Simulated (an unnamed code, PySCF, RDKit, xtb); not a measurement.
**Solving GeSi2H3OF, step by step**

Given the formula GeSi2H3OF and nothing else, which arrangement of the atoms is the most stable in the gas at 298.15 K, and what are its properties?

Plan: many cheap relaxations first (GFN2-xTB), then density-functional screening, relaxation at r2SCAN-D4/def2-SVP, vibrations and a final energy. The numbers are computed, not measured.

8 further runs of the same task are left out: 1 for a known fault of the program, 7 set aside as unsound or not needed.

**1. Possible bonding patterns**

All bonding patterns within simple valence rules are listed by program: one Lewis structure each, at most two rings and one unusual centre or charged pair. O–O, O–halogen and N–halogen bonds and N–N–N chains are not drawn. 

c013 F[Si]1=[Si]([GeH3])O1; c039 [O]=[Ge]=[SiH][SiH2]F; c061 [F][Ge@]12[O][Si@@H]1[SiH2]2; c063 F[SiH2][Si]1=[GeH][O]1; c065 F[Si@]12O[Si@@H]1[GeH2]2; c067 O[Si]1=[Ge]([F])[SiH2]1; c070 F[Si]#[Si][O][GeH3]; c071 F[SiH2]O[Si]#[GeH]; c074 O=[SiH]/[GeH]=[SiH]\F; c094 [F][Ge@@]12[O][Si@@H]1[SiH2]2; c110 F[Si@@H]1O[Si]1=[GeH2]; c116 [F][Ge@H]1[Si@@H]2O[Si@@H]21; c129 O[Si](F)=[Ge]=[SiH2]; c132 [F][Ge@@H]1[Si@@H]2O[Si@@H]21; c136 [F][GeH2][Si]1=[SiH]O1; c159 F[Si]1=[GeH][O][SiH2]1; c161 O=[Si]1[GeH2][Si@@H]1F; c168 [O]=[Ge]1[SiH2][Si@@H]1F; c184 F[Si@@H]1[O][Ge]1=[SiH2]; c187 F[Si]1=[SiH][GeH2][O]1; c189 O[Si]#[Si][GeH2][F]; c192 [OH][Ge]#[Si][SiH2]F; c206 [OH][Ge]1([F])[SiH]=[SiH]1; c217 [F][Ge]1=[SiH]O[SiH2]1; c229 O=[Si](F)[GeH]=[SiH2]; c230 O[Si]1=[GeH][Si@@H]1F; c260 [F][GeH2][O][Si]#[SiH]; c294 O=[SiH]/[SiH]=[GeH]/[F]; c305 O[SiH2][Ge]#[Si]F; c320 [O]=[GeH]/[SiH]=[SiH]\F; c339 O=[SiH][Si](F)=[GeH2]; c345 [OH][Ge]([F])=[Si]=[SiH2]; c356 O[Si@H](F)[Si]#[GeH]; c367 O=[SiH]/[GeH]=[SiH]/F; c391 O=[Si]=[GeH][SiH2]F; c393 F[Si@H]1[Si@H]2[O][Ge@@H]21; c394 O[Si@@H]1[GeH]=[Si]1F; c406 O[Si@]1(F)[SiH]=[GeH]1; c426 F[Si]1=[SiH][O][GeH2]1; c428 F[Si]1=[GeH][SiH2]O1; and 49 more.

Candidates are built by distance geometry, with a force field where one applies, in up to four conformers (letters a to d). 10 starts with atoms placed at random are added, to find patterns that the rules miss.

**2. First filter: tight binding**

All 110 starts are relaxed the same way. One of them, c634a (enumerated, embedded by distance geometry and UFF), in full:

start.xyz reads:

```xyz
8
c634a
F     -2.309811    -0.202520     0.517041
Ge    -0.516865     2.030217     2.121257
O      0.928568     0.298968    -0.661209
Si    -0.572240     2.488920     0.358992
Si    -1.437021     0.820685     1.544860
H      0.583490    -0.579158    -0.887502
H     -0.389973     3.244121    -0.875334
H     -0.358956     0.031330     2.149098
```

Started as:

```bash
$ xtb start.xyz --gfn 2 --opt
```

Standard output, cut to the lines that bear on the results:

```text
* xtb version 6.7.1
[...]
          :  # basis functions                  41          :
[...]
          :  # electrons                        28          :
[...]
          :  Hamiltonian                  GFN2-xTB          :
[...]
          :  net charge                          0          :
          :  unpaired electrons                  0          :
[...]
   *** convergence criteria satisfied after 31 iterations ***
[...]
   *** GEOMETRY OPTIMIZATION CONVERGED AFTER 38 ITERATIONS ***
[...]
   *** convergence criteria satisfied after 3 iterations ***
[...]
         ::                     SUMMARY                     ::
         :::::::::::::::::::::::::::::::::::::::::::::::::::::
         :: total energy             -15.785110917996 Eh    ::
         :: gradient norm              0.000527596798 Eh/a0 ::
         :: HOMO-LUMO gap              1.361030796895 eV    ::
         ::.................................................::
         :: SCC energy               -15.859977014024 Eh    ::
         :: -> isotropic ES            0.055361433159 Eh    ::
         :: -> anisotropic ES         -0.005131217607 Eh    ::
         :: -> anisotropic XC         -0.010438065989 Eh    ::
         :: -> dispersion             -0.007093594199 Eh    ::
         :: repulsion energy           0.074866096028 Eh    ::
         :: add. restraining           0.000000000000 Eh    ::
         :: total charge              -0.000000000000 e     ::
         :::::::::::::::::::::::::::::::::::::::::::::::::::::
[...]
        14        2.0000           -0.2891695              -7.8687 (HOMO)
        15                         -0.2391525              -6.5077 (LUMO)
[...]
     #   Z          covCN         q      C6AA      α(0)
     1   9          0.704    -0.311    12.465     4.169
     2  32          1.899    -0.126   262.072    33.813
     3   8          1.576    -0.496    22.867     6.453
     4  14          2.688     0.435   177.870    29.290
     5  14          2.627     0.438   177.924    29.287
     6   1          0.807     0.289     0.756     1.365
     7   1          0.913    -0.125     6.533     3.998
     8   1          0.916    -0.102     5.643     3.716
[...]
     #   Z sym  total        # sym  WBO       # sym  WBO       # sym  WBO
 ---------------------------------------------------------------------------
     1   9      1.148 --     5      1.062
     2  32      2.962 --     5      1.406     4      1.322
     3   8      2.163 --     4      1.186     6      0.887
     4  14      3.811 --     2      1.322     3      1.186     7      0.871
                             5      0.394
     5  14      3.759 --     2      1.406     1      1.062     8      0.876
                             4      0.394
     6   1      0.917 --     3      0.887
     7   1      0.983 --     4      0.871
     8   1      0.988 --     5      0.876
 ---------------------------------------------------------------------------
[...]
molecular dipole:
                 x           y           z       tot (Debye)
 q only:        0.130       0.921       0.087
   full:        0.226       0.214      -0.747       2.058
molecular quadrupole (traceless):
[...]
          | TOTAL ENERGY              -15.785110917996 Eh   |
          | GRADIENT NORM               0.000527596798 Eh/α |
          | HOMO-LUMO GAP               1.361030796895 eV   |
           -------------------------------------------------
[...]
```

**3. What the search left**

86 of the 110 relaxations converged; 12 ended on a minimum already found. 74 distinct structures remain, the lowest 22 here:

```tsv
label	start	SMILES after	spin	energy (kcal/mol)	note
c468a	drawn	[F][Ge][Si][O][SiH3] ‡	singlet	0.0	
c217a	drawn	[F][Ge]1[SiH][O][SiH2]1 ‡	singlet	2.6	
c685b	drawn	[F][Ge][O][Si][SiH3] ‡	singlet	3.1	bonds changed
c367a	drawn	[F][SiH]1[O][SiH][GeH]1 ‡	singlet	3.3	bonds changed
c459a	drawn	[F][SiH]1[O][SiH][GeH]1 ‡	singlet	4.7	
c912a	drawn	[F][Ge][O][SiH2][SiH] ‡	singlet	5.5	bonds changed
c071b	drawn	[F][SiH2][O][Si][GeH] ‡	singlet	8.2	
c911	random	[F][SiH2][O][Si][GeH] ‡	singlet	8.2	
c094a	drawn	[F][Ge]1[O][SiH][SiH2]1 ‡	singlet	9.5	bonds changed
c933a	drawn	[F][SiH2][Si][O][GeH] ‡	singlet	13.1	bonds changed
c591	random	[F][SiH2][O][Ge][SiH] ‡	singlet	13.2	
c071a	drawn	F[SiH2]O[Si]#[GeH]	singlet	13.5	
c391a	drawn	[O][Si][GeH][SiH2][F] ‡	singlet	13.6	
c184a	drawn	[F][SiH]1[O][Ge][SiH2]1 ‡	singlet	13.9	bonds changed
c412	random	[F][Ge]1[SiH2][O]1[SiH] ‡	singlet	14.3	
c842a	drawn	[F][SiH]1[SiH2][O][Ge]1 ‡	singlet	15.1	bonds changed
c159a	drawn	[F][Si][SiH2][O][GeH] ‡	singlet	18.0	bonds changed
c608a	drawn	[F][SiH]1[SiH][O][GeH]1 ‡	singlet	18.6	bonds changed
c168a	drawn and random	[F][SiH]([SiH])[O][GeH] ‡	singlet	19.6	bonds changed
c393a	drawn	[F][SiH]1[SiH][O][GeH]1 ‡	singlet	19.7	bonds changed
c116a	drawn	[F][GeH][SiH][O][SiH] ‡	singlet	20.0	bonds changed
c574a	drawn	[F][SiH2][SiH]1[O][Ge]1 ‡	singlet	22.6	bonds changed
```

‡ marks the bonded skeleton alone, with all bonds drawn single: no Lewis structure was assigned that passes a check against the bond lengths.

**4. Single points on the low minima**

A choice of the minima (the low ones first, few conformers of a pattern, up to a cap) and the lowest that fell apart get a single point at r2SCAN-D4/def2-SVP on the tight-binding geometry, and one at HF/STO-3G for comparison. The lowest singlets are also tried as triplets at the same geometry (label ending in t). Within 30 kcal/mol but not screened, among others: c071a, c608a, c168a, c393a, c116a, c574a, c489a, c981a, c975a, c074a and 7 more. The first, c468a:

input.yaml reads:

```yaml
crystal:
  periodic: [false, false, false]
  atoms:
    - {symbol: F, position_ang: [-0.635585, 3.973966, 0.524414]}
    - {symbol: Ge, position_ang: [-2.142385, 2.863302, 0.533437]}
    - {symbol: O, position_ang: [-0.837065, 0.992583, 0.166440]}
    - {symbol: Si, position_ang: [-1.126740, 1.740886, -1.387133]}
    - {symbol: Si, position_ang: [0.012919, -0.147074, 0.943333]}
    - {symbol: H, position_ang: [1.433409, 0.152921, 0.796653]}
    - {symbol: H, position_ang: [-0.452423, -0.058473, 2.327202]}
    - {symbol: H, position_ang: [-0.355671, -1.416107, 0.313510]}
basis:
  gaussian: {orbitals: def2-SVP}
hamiltonian: {xc: r2scan, dispersion: d4}
scf: {lower_state_search: off}
```

Started as:

```bash
$ dft run input.yaml --threads 2 --pin off --max-ram 4350MiB --events-out events.jsonl --progress --plain --runs-dir runs
```

Standard output, cut to the lines that bear on the results:

```text
Warning: RAYON_NUM_THREADS=2 ignored (pool sized by the plan → 2); use --threads N
Functional definition: r2SCAN
  name "r2SCAN"
[...]
1208 factors; their error is unknown
[...]
mean field -77067.15681065 eV, -2832.1657747962 hartree, gradient 7.2e-6 eV, S^2 0.000000; 0 other end points of the search recorded, 0 dependent functions left out
reference -77067.15682107 eV, -2832.1657751793 hartree; 40, 40 occupied and 71, 71 virtual orbitals, 1208 factors
Total energy: -77067.21576136 eV, -2832.1679411949 hartree
Checks for a lower state left out: stability, starts, cluster_reference, orbital_swaps, neighbouring_geometries, increment
```

It took 3.3 s on 2 threads of Arm Neoverse V1, shared host.

Relative energies in kcal/mol, each column from its lowest structure that stays in one piece:

```tsv
label	SMILES	spin	GFN2-xTB	HF/STO-3G	r2SCAN-D4/def2-SVP
c184a	[F][SiH]1[O][Ge][SiH2]1 ‡	singlet	13.9	0.0	0.0
c842a	[F][SiH]1[SiH2][O][Ge]1 ‡	singlet	15.1	5.7	12.0
c459a	[F][SiH]1[O][SiH][GeH]1 ‡	singlet	4.7	23.9	16.0
c367a	[F][SiH]1[O][SiH][GeH]1 ‡	singlet	3.3	25.4	16.7
c911	[F][SiH2][O][Si][GeH] ‡	singlet	8.2	44.6	23.6
c071b	[F][SiH2][O][Si][GeH] ‡	singlet	8.2	45.1	23.7
c391a	[O][Si][GeH][SiH2][F] ‡	singlet	13.6	59.3	34.2
c591	[F][SiH2][O][Ge][SiH] ‡	singlet	13.2	55.7	35.2
c685b	[F][Ge][O][Si][SiH3] ‡	singlet	3.1	21.0	35.5
c094a	[F][Ge]1[O][SiH][SiH2]1 ‡	singlet	9.5	56.9	36.8
c184at	[F][SiH]1[O][Ge][SiH2]1 ‡	triplet	–	–	37.0
c468a	[F][Ge][Si][O][SiH3] ‡	singlet	0.0	47.6	38.3
c217a	[F][Ge]1[SiH][O][SiH2]1 ‡	singlet	2.6	37.5	40.0
c842at	[F][SiH]1[SiH2][O][Ge]1 ‡	triplet	–	–	43.2
c159a	[F][Si][SiH2][O][GeH] ‡	singlet	18.0	60.3	43.9
c912a	[F][Ge][O][SiH2][SiH] ‡	singlet	5.5	49.9	45.4
c933a	[F][SiH2][Si][O][GeH] ‡	singlet	13.1	40.1	46.6
c063a	[F][SiH3].[O]1[Si][Ge]1 ‡	singlet	34.1	62.7	48.2
c412	[F][Ge]1[SiH2][O]1[SiH] ‡	singlet	14.3	51.3	51.3
c459at	[F][SiH]1[O][SiH][GeH]1 ‡	triplet	–	–	58.1
```

‡ marks the bonded skeleton alone, with all bonds drawn single: no Lewis structure was assigned that passes a check against the bond lengths.

Measured from c184a, GFN2-xTB misplaces c912a by 54 kcal/mol against r2SCAN-D4/def2-SVP, so minima dropped on its energies alone could hide the lowest isomer.

**5. Relaxing the best candidates**

4 candidates are relaxed at r2SCAN-D4/def2-SVP (chosen among the lowest in one piece). The first, c184a:

input.yaml reads:

```yaml
crystal:
  periodic: [false, false, false]
  atoms:
    - {symbol: F, position_ang: [-1.462142, -0.954738, 0.303328]}
    - {symbol: Ge, position_ang: [0.944333, 1.125665, 2.242144]}
    - {symbol: O, position_ang: [0.866641, 0.021618, 0.841905]}
    - {symbol: Si, position_ang: [-0.455916, 0.229000, -0.159770]}
    - {symbol: Si, position_ang: [-0.970456, 2.189402, 0.975092]}
    - {symbol: H, position_ang: [0.003818, -0.252730, -1.455010]}
    - {symbol: H, position_ang: [-0.678559, 3.361657, 0.114101]}
    - {symbol: H, position_ang: [-2.411515, 2.332737, 1.271841]}
basis:
  gaussian:
    orbitals: def2-SVP
total_charge: 0
hamiltonian:
  xc: r2scan
  dispersion: d4
scf:
  lower_state_search: off
relax:
  f_tol: 0.003
```

Started as:

```bash
$ dft run input.yaml --threads 2 --pin off --max-ram 4350MiB --events-out events.jsonl --progress --plain --runs-dir runs
```

Standard output, cut to the lines that bear on the results:

```text
Warning: RAYON_NUM_THREADS=2 ignored (pool sized by the plan → 2); use --threads N
[...]
[... 2 set-up lines as earlier in the session ...]
[...]
1208 factors; their error is unknown
[...]
mean field -77068.82029609 eV, -2832.2269067588 hartree, gradient 7.2e-6 eV, S^2 0.000000; 0 other end points of the search recorded, 0 dependent functions left out
[...]
reference -77068.82030633 eV, -2832.2269071350 hartree; 40, 40 occupied and 71, 71 virtual orbitals, 1208 factors
relax step   1: F+E_penalty+E_count = -77068.87656474 eV  Δ(F+E_penalty+E_count) = +0.000e0 eV  max|allowed force component| = 1.094e0 eV/Å  Δτ_max = 0.0000 Å  (18 SCF iters, accepted)
[...]
relax step   5: F+E_penalty+E_count = -77069.10344466 eV  Δ(F+E_penalty+E_count) = -2.008e-3 eV  max|allowed force component| = 1.199e-1 eV/Å  Δτ_max = 0.0194 Å  (21 SCF iters, accepted)
[...]
Total energy: -77069.10486929 eV, -2832.2373646310 hartree
Atom 0 at    -1.496040    -1.066960     0.242984 Å, force     0.000012     0.000188    -0.000134 eV/Å
Atom 1 at     0.932066     1.230177     2.235953 Å, force    -0.000015    -0.000111    -0.000221 eV/Å
Atom 2 at     0.891409    -0.048703     0.936911 Å, force    -0.001044     0.000561    -0.000841 eV/Å
Atom 3 at    -0.438579     0.124266    -0.092051 Å, force     0.000421    -0.000478     0.001828 eV/Å
Atom 4 at    -1.013672     2.169227     0.880438 Å, force     0.000004    -0.000619     0.000390 eV/Å
Atom 5 at    -0.018171    -0.078302    -1.507015 Å, force     0.000448     0.000056    -0.000657 eV/Å
Atom 6 at    -0.613566     3.353187     0.048916 Å, force     0.000161     0.000353    -0.000354 eV/Å
Atom 7 at    -2.407243     2.369719     1.387495 Å, force     0.000012     0.000050    -0.000011 eV/Å
Dipole moment:     0.098210     0.382672     0.108250 e Å
Checks for a lower state left out: stability, starts, cluster_reference, orbital_swaps, neighbouring_geometries, increment
```

It took 48 s on 2 threads of Arm Neoverse V1, shared host.

Energy change by step (eV): 0.0000, -0.1968, -0.2142, -0.2249, -0.2269, -0.2277, -0.2281, -0.2282, -0.2282, -0.2282, -0.2283, -0.2283, -0.2283, -0.2283, -0.2283, -0.2283.

After the run. Bond lengths: Ge2–O3 1.823 Å, F1–Si4 1.628 Å, O3–Si4 1.690 Å, Ge2–Si5 2.551 Å, Si4–Si5 2.336 Å, Si4–H6 1.490 Å, Si5–H7 1.501 Å, Si5–H8 1.496 Å. Some angles: Ge2–O3–Si4 112.3°, O3–Ge2–Si5 82.1°, F1–Si4–O3 108.1°, F1–Si4–Si5 113.3°, O3–Si4–Si5 91.7°, Ge2–Si5–Si4 73.2°, F1–Si4–H6 106.2°, O3–Si4–H6 110.0°, Si5–Si4–H6 125.7°, Ge2–Si5–H7 112.4°.

**6. After refinement**

```tsv
label	spin	r2SCAN-D4/def2-SVP (kcal/mol)	r2SCAN-D4/def2-SVP, relaxed (kcal/mol)	time
c184a	singlet	0.0	0.0	48 s
c367a	singlet	16.7	2.7	49 s
c459a	singlet	16.0	3.7	56 s
c842a	singlet	12.0	10.4	52 s
```

c184a: Bond lengths: Ge2–O3 1.823 Å, F1–Si4 1.628 Å, O3–Si4 1.690 Å, Ge2–Si5 2.551 Å, Si4–Si5 2.336 Å, Si4–H6 1.490 Å, Si5–H7 1.501 Å, Si5–H8 1.496 Å. Some angles: Ge2–O3–Si4 112.3°, O3–Ge2–Si5 82.1°, F1–Si4–O3 108.1°, F1–Si4–Si5 113.3°, O3–Si4–Si5 91.7°, Ge2–Si5–Si4 73.2°, F1–Si4–H6 106.2°, O3–Si4–H6 110.0°, Si5–Si4–H6 125.7°, Ge2–Si5–H7 112.4°.

c367a: Bond lengths: Ge2–Si4 2.302 Å, O3–Si4 1.674 Å, F1–Si5 1.624 Å, Ge2–Si5 2.433 Å, O3–Si5 1.728 Å, Ge2–H6 1.557 Å, Si4–H7 1.499 Å, Si5–H8 1.487 Å. Some angles: Ge2–Si4–O3 98.7°, Si4–Ge2–Si5 65.3°, Si4–O3–Si5 97.4°, F1–Si5–Ge2 113.2°, F1–Si5–O3 106.9°, Ge2–Si5–O3 92.5°, Ge2–Si4–H7 150.4°, O3–Si4–H7 108.8°, Si4–Ge2–H6 103.5°, Si5–Ge2–H6 111.2°.

c459a: Bond lengths: F1–Si4 1.626 Å, Ge2–Si4 2.438 Å, O3–Si4 1.731 Å, Ge2–Si5 2.303 Å, O3–Si5 1.673 Å, Si4–H6 1.487 Å, Si5–H7 1.501 Å, Ge2–H8 1.555 Å. Some angles: F1–Si4–Ge2 121.0°, F1–Si4–O3 107.7°, Ge2–Si4–O3 92.3°, Si4–Ge2–Si5 65.3°, Si4–O3–Si5 97.5°, Ge2–Si5–O3 98.8°, F1–Si4–H6 105.7°, Ge2–Si4–H6 120.1°, O3–Si4–H6 108.0°, Si4–Ge2–H8 110.0°.

c842a: Bond lengths: Ge2–O3 1.818 Å, F1–Si4 1.638 Å, Ge2–Si4 2.525 Å, O3–Si5 1.712 Å, Si4–Si5 2.345 Å, Si4–H6 1.507 Å, Si5–H7 1.494 Å, Si5–H8 1.495 Å. Some angles: Ge2–O3–Si5 115.8°, O3–Ge2–Si4 77.7°, F1–Si4–Ge2 133.3°, F1–Si4–Si5 125.8°, Ge2–Si4–Si5 75.7°, O3–Si5–Si4 84.9°, F1–Si4–H6 107.0°, Ge2–Si4–H6 104.2°, Si5–Si4–H6 105.8°, O3–Si5–H7 110.2°.

**7. Harmonic analysis of the finalists**

The lowest few in one piece go on as finalists (c842a drops out). Harmonic vibrations at r2SCAN-D4/def2-SVP test each finalist and give the zero-point energy and the thermal terms. The first, c184a:

input.yaml reads:

```yaml
crystal:
  periodic: [false, false, false]
  atoms:
    - {symbol: F, position_ang: [-1.496040, -1.066960, 0.242984]}
    - {symbol: Ge, position_ang: [0.932066, 1.230177, 2.235953]}
    - {symbol: O, position_ang: [0.891409, -0.048703, 0.936911]}
    - {symbol: Si, position_ang: [-0.438579, 0.124266, -0.092051]}
    - {symbol: Si, position_ang: [-1.013672, 2.169227, 0.880438]}
    - {symbol: H, position_ang: [-0.018171, -0.078302, -1.507015]}
    - {symbol: H, position_ang: [-0.613566, 3.353187, 0.048916]}
    - {symbol: H, position_ang: [-2.407243, 2.369719, 1.387495]}
basis:
  gaussian: {orbitals: def2-SVP}
hamiltonian: {xc: r2scan, dispersion: d4}
scf: {lower_state_search: off}
phonons: {}
```

Started as:

```bash
$ dft run input.yaml --threads 2 --pin off --max-ram 4350MiB --events-out events.jsonl --progress --plain --runs-dir runs
```

Standard output, cut to the lines that bear on the results:

```text
Warning: RAYON_NUM_THREADS=2 ignored (pool sized by the plan → 2); use --threads N
[... 2 set-up lines as earlier in the session ...]
[...]
1208 factors; their error is unknown
[...]
mean field -77069.04880530 eV, -2832.2353043174 hartree, gradient 6.0e-6 eV, S^2 0.000000; 0 other end points of the search recorded, 0 dependent functions left out
[...]
reference -77069.04881555 eV, -2832.2353046940 hartree; 40, 40 occupied and 71, 71 virtual orbitals, 1208 factors
[...]
1208 factors; their error is unknown
mean field -77069.04875518 eV, -2832.2353024753 hartree, gradient 2.7e-6 eV, S^2 0.000000; 0 other end points of the search recorded, 0 dependent functions left out
[...]
reference -77069.04876543 eV, -2832.2353028519 hartree; 40, 40 occupied and 71, 71 virtual orbitals, 1208 factors
[...]
1208 factors; their error is unknown
[...]
Atom 1 at     0.932066     1.230177     2.235953 Å, force    -0.000119    -0.000109    -0.000305 eV/Å
Atom 2 at     0.891409    -0.048703     0.936911 Å, force    -0.001100     0.000753    -0.001028 eV/Å
Atom 3 at    -0.438579     0.124266    -0.092051 Å, force     0.000649    -0.000662     0.002159 eV/Å
Atom 4 at    -1.013672     2.169227     0.880438 Å, force     0.000036    -0.000731     0.000500 eV/Å
Atom 5 at    -0.018171    -0.078302    -1.507015 Å, force     0.000423     0.000033    -0.000624 eV/Å
Atom 6 at    -0.613566     3.353187     0.048916 Å, force     0.000192     0.000418    -0.000408 eV/Å
Atom 7 at    -2.407243     2.369719     1.387495 Å, force     0.000030     0.000035    -0.000017 eV/Å
Dipole moment:     0.098208     0.382673     0.108246 e Å
Vibrations: 22.09 150.94 229.64 266.33 300.62 353.57 431.81 526.63 551.28 608.32 780.15 820.36 832.90 884.61 914.20 2174.72 2204.08 2230.05 cm⁻¹, zero-point energy 0.885390 eV
Checks for a lower state left out: stability, starts, cluster_reference, orbital_swaps, neighbouring_geometries, increment
```

Run time: 2 min. Hardware: 2 threads of Arm Neoverse V1, shared host.

**8. Zero-point energy and free-energy terms**

At 298.15 K and 1 atm, ideal gas, rigid rotor and harmonic oscillator:

```tsv
label	SMILES	spin	point group	lowest mode (cm⁻¹)	zero-point (kcal/mol)	G − E (kcal/mol)
c184a	[F][SiH]1[O][Ge][SiH2]1 ‡	singlet	C1	22	20.4	-1.1
c367a	[F][SiH]1[O][SiH][GeH]1 ‡	singlet	C1	141	20.4	0.0
c459a	[F][SiH]1[O][SiH][GeH]1 ‡	singlet	C1	123	20.4	-0.1
```

Chiral structures get −RT ln 2 for their mirror image.

‡ marks the bonded skeleton alone, with all bonds drawn single: no Lewis structure was assigned that passes a check against the bond lengths.

**9. Last filter: a higher level**

Single points at CCSD(T)/def2-SVP + MP2/def2-TZVPP - MP2/def2-SVP on the refined geometries decide the order.

c184a, CCSD(T)/def2-SVP:

input.yaml, as its differences from that of step 7:

```diff
@@ -1 +1,4 @@
+basis:
+  gaussian:
+    orbitals: def2-SVP
 crystal:
@@ -11,6 +14,4 @@
     - {symbol: H, position_ang: [-2.407243, 2.369719, 1.387495]}
-basis:
-  gaussian: {orbitals: def2-SVP}
-hamiltonian: {xc: r2scan, dispersion: d4}
-scf: {lower_state_search: off}
-phonons: {}
+correlation:
+  method: ccsd_t
+  frozen_orbitals: {H: 0, O: 1, Si: 5, Ge: 9, F: 1}
```

Started as:

```bash
$ dft run input.yaml --threads 2 --pin off --max-ram 4350MiB --events-out events.jsonl --progress --plain --runs-dir runs
```

Standard output, cut to the lines that bear on the results:

```text
Warning: RAYON_NUM_THREADS=2 ignored (pool sized by the plan → 2); use --threads N
Functional definition: HF
  name "HF"
[...]
1058 factors; integrals over basis functions are off by at most 9.6e-4 eV
[...]
mean field -76975.03404283 eV, -2828.7803255218 hartree, gradient 4.0e-6 eV, S^2 0.000000; 0 other end points of the search recorded, 0 dependent functions left out; unrestricted orbitals would lower it
21 core orbitals not correlated: weight in the atoms' cores, before any rotation towards them, 1.000 or more for the frozen orbitals, at most 0.000 for the correlated occupied ones
reference -76975.03404283 eV, -2828.7803255218 hartree; 19, 19 occupied and 71, 71 virtual orbitals, 1058 factors
second order -20.69342126 eV of doubles, -0.00000000 eV of singles
cycle   1  -20.69886996 eV  change   -5.4e-3 eV  update   1.4e-1
[...]
cycle  11  -21.53888940 eV  change    4.0e-5 eV  update   3.9e-5
perturbative correction -0.63060552 eV, -0.0231743256 hartree
Total energy: -76997.20353775 eV, -2829.5950394333 hartree
```

Wall time 13 s (2 threads of Arm Neoverse V1, shared host).

[end of part 1 of 2]
